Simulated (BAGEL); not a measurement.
# ZnNH2Cl (SMILES [NH2][Zn][Cl]): HF/6-31G(d) (density fitting with qzvpp-jkfit, spherical functions)

What is the energy change on altering one bond length of ZnNH2Cl at HF/6-31G* (density fitting with qzvpp-jkfit, spherical functions)? 

Program for the calculation: BAGEL 1.2.2.

2 further runs of the same task are left out: 2 set aside as unsound or not needed. Runs told in other sessions of the task aren't counted.

## Step 1: The system as given

ZnNH2Cl: 5 atoms, total charge 0, spin state singlet. As SMILES, `[NH2][Zn][Cl]`. The shape is that of a PBE0-D4/def2-TZVP optimisation.

Bond lengths: N1–Zn2 1.813 Å, Zn2–Cl3 2.093 Å, N1–H4 1.011 Å, N1–H5 1.011 Å. Angles: N1–Zn2–Cl3 175.4°, Zn2–N1–H4 115.8°, Zn2–N1–H5 115.8°, H4–N1–H5 107.8°.

## Step 2: The energy at HF/6-31G(d) (density fitting with qzvpp-jkfit, spherical functions)

The input, input.json:

```json
{ "bagel": [

{
  "title": "molecule",
  "basis": "6-31gs.json",
  "df_basis": "qzvpp-jkfit",
  "angstrom": "true",
  "geometry": [
    { "atom": "N", "xyz": [   -0.451600,    0.758700,   -0.381600 ] },
    { "atom": "Zn", "xyz": [    0.607000,   -0.573400,    0.244100 ] },
    { "atom": "Cl", "xyz": [    1.962100,   -2.022300,    0.911400 ] },
    { "atom": "H", "xyz": [   -1.081100,    0.504400,   -1.130800 ] },
    { "atom": "H", "xyz": [   -0.986600,    1.258800,    0.315400 ] }
  ]
},
{
  "title": "hf"
},
{
  "title": "print",
  "file": "orbitals.molden",
  "orbitals": "true"
}

]}
```

The basis set 6-31G* is read from a file made from the Basis Set Exchange's data (not shown).

Command:

```console
BAGEL_NUM_THREADS=1 BAGEL input.json > input.out
```

The program printed:

```text
* using 1 threads per process

  ===============================================================
  ===============================================================

  *** Geometry ***

  { "atom" : "N", "xyz" : [     -0.853400,      1.433735,     -0.721119 ] },
  { "atom" : "Zn", "xyz" : [      1.147064,     -1.083569,      0.461282 ] },
  { "atom" : "Cl", "xyz" : [      3.707832,     -3.821593,      1.722296 ] },
  { "atom" : "H", "xyz" : [     -2.042983,      0.953178,     -2.136902 ] },
  { "atom" : "H", "xyz" : [     -1.864404,      2.378787,      0.596020 ] },

  Number of auxiliary basis functions:      505

  Since a DF basis is specified, we compute 2- and 3-index integrals:
    o Being stored without compression. Storage requirement is 0.020 GB

  Number of basis functions:       70
  Number of electrons      :       56

    * METHOD: MOLECULE                             0.19

  *** RHF ***

  === Nuclear Repulsion ===
   231.1366816905

      * DIIS with orbital gradients will be used.

  === RHF iteration (6-31gs.json) ===
      0      -2292.47719404          0.02041566           0.06
      1      -2292.58295696          0.01315206           0.05
      2      -2292.64378664          0.00117606           0.05
      3      -2292.64458891          0.00040372           0.05
      4      -2292.64469038          0.00014143           0.05
      5      -2292.64470052          0.00004195           0.05
      6      -2292.64470235          0.00001560           0.05
      7      -2292.64470263          0.00000312           0.06
      8      -2292.64470264          0.00000154           0.07
      9      -2292.64470264          0.00000059           0.07
     10      -2292.64470264          0.00000024           0.06
     11      -2292.64470264          0.00000011           0.05
     12      -2292.64470264          0.00000004           0.05
     13      -2292.64470264          0.00000001           0.05
     14      -2292.64470264          0.00000000           0.05
    * SCF iteration converged.

    * Permanent dipole moment:
           (    1.051700,    -0.413573,     0.147077) a.u.

    * METHOD: HF                                   1.00

    * METHOD: PRINT                                0.01

  ===============================================================
```

Wall time 1.5 s (1 thread of Intel Xeon 6975P-C (Granite Rapids), shared host); peak memory 0.11 GiB.

## Step 3: The distorted shape

The input, job.json:

```json
{ "bagel": [

{
  "title": "molecule",
  "basis": "6-31gs.json",
  "df_basis": "qzvpp-jkfit",
  "angstrom": true,
  "geometry": [
    { "atom": "N", "xyz": [   -0.654853,    0.976023,   -0.481689 ] },
    { "atom": "Zn", "xyz": [    0.403747,   -0.356077,    0.144011 ] },
    { "atom": "Cl", "xyz": [    1.962100,   -2.022300,    0.911400 ] },
    { "atom": "H", "xyz": [   -1.284353,    0.721723,   -1.230889 ] },
    { "atom": "H", "xyz": [   -1.189853,    1.476123,    0.215311 ] }
  ]
},
{ "title": "hf" },
{ "title": "print", "file": "orbitals.molden", "orbitals": true }

]}
```

The basis set 6-31G* is read from a file made from the Basis Set Exchange's data (not shown).

Command:

```console
BAGEL_NUM_THREADS=1 BAGEL job.json > job.out
```

The program printed:

```text
* using 1 threads per process

  ===============================================================
  ===============================================================

  *** Geometry ***

  { "atom" : "N", "xyz" : [     -1.237493,      1.844416,     -0.910260 ] },
  { "atom" : "Zn", "xyz" : [      0.762971,     -0.672888,      0.272141 ] },
  { "atom" : "Cl", "xyz" : [      3.707832,     -3.821593,      1.722296 ] },
  { "atom" : "H", "xyz" : [     -2.427075,      1.363859,     -2.326043 ] },
  { "atom" : "H", "xyz" : [     -2.248496,      2.789468,      0.406879 ] },

  Number of auxiliary basis functions:      505

  Since a DF basis is specified, we compute 2- and 3-index integrals:
    o Being stored without compression. Storage requirement is 0.020 GB

  Number of basis functions:       70
  Number of electrons      :       56

    * METHOD: MOLECULE                             0.19

  *** RHF ***

  === Nuclear Repulsion ===
   212.8565882550

      * DIIS with orbital gradients will be used.

  === RHF iteration (6-31gs.json) ===
      0      -2292.46039402          0.02031468           0.06
      1      -2292.56921122          0.01311170           0.05
      2      -2292.63037557          0.00119042           0.05
      3      -2292.63118634          0.00041054           0.05
      4      -2292.63129851          0.00012873           0.06
      5      -2292.63130774          0.00004401           0.06
      6      -2292.63130963          0.00001743           0.06
      7      -2292.63131001          0.00000372           0.05
      8      -2292.63131003          0.00000189           0.06
      9      -2292.63131003          0.00000075           0.06
     10      -2292.63131003          0.00000032           0.06
     11      -2292.63131003          0.00000015           0.06
     12      -2292.63131003          0.00000005           0.05
     13      -2292.63131003          0.00000002           0.06
     14      -2292.63131003          0.00000001           0.05
    * SCF iteration converged.

    * Permanent dipole moment:
           (    1.428035,    -0.820325,     0.334677) a.u.

    * METHOD: HF                                   1.02

    * METHOD: PRINT                                0.01

  ===============================================================
```

It took 1.6 s on 1 thread of Intel Xeon 6975P-C (Granite Rapids), shared host; peak memory 0.11 GiB.

## Step 4: What came out

Level: HF/6-31G* (density fitting with qzvpp-jkfit, spherical functions).

| quantity | value |
| --- | --- |
| first shape: total energy | -2292.64470 Eh |
| first shape: dipole moment | 2.90 D |
| first shape: HOMO energy | -10.56 eV |
| first shape: LUMO energy | 1.84 eV |
| first shape: HOMO–LUMO gap | 12.40 eV |
| distorted shape: total energy | -2292.63131 Eh |
| distorted shape: dipole moment | 4.27 D |
| distorted shape: HOMO energy | -10.86 eV |
| distorted shape: LUMO energy | 1.17 eV |
| distorted shape: HOMO–LUMO gap | 12.03 eV |
| energy change with the Zn2–Cl3 bond stretched from 2.093 to 2.407 Å | 0.364 eV |

With the Zn2–Cl3 bond stretched from 2.093 to 2.407 Å the energy rises by 0.36 eV (8.4 kcal/mol). The first shape isn't relaxed at this level, so the change isn't measured from a minimum.
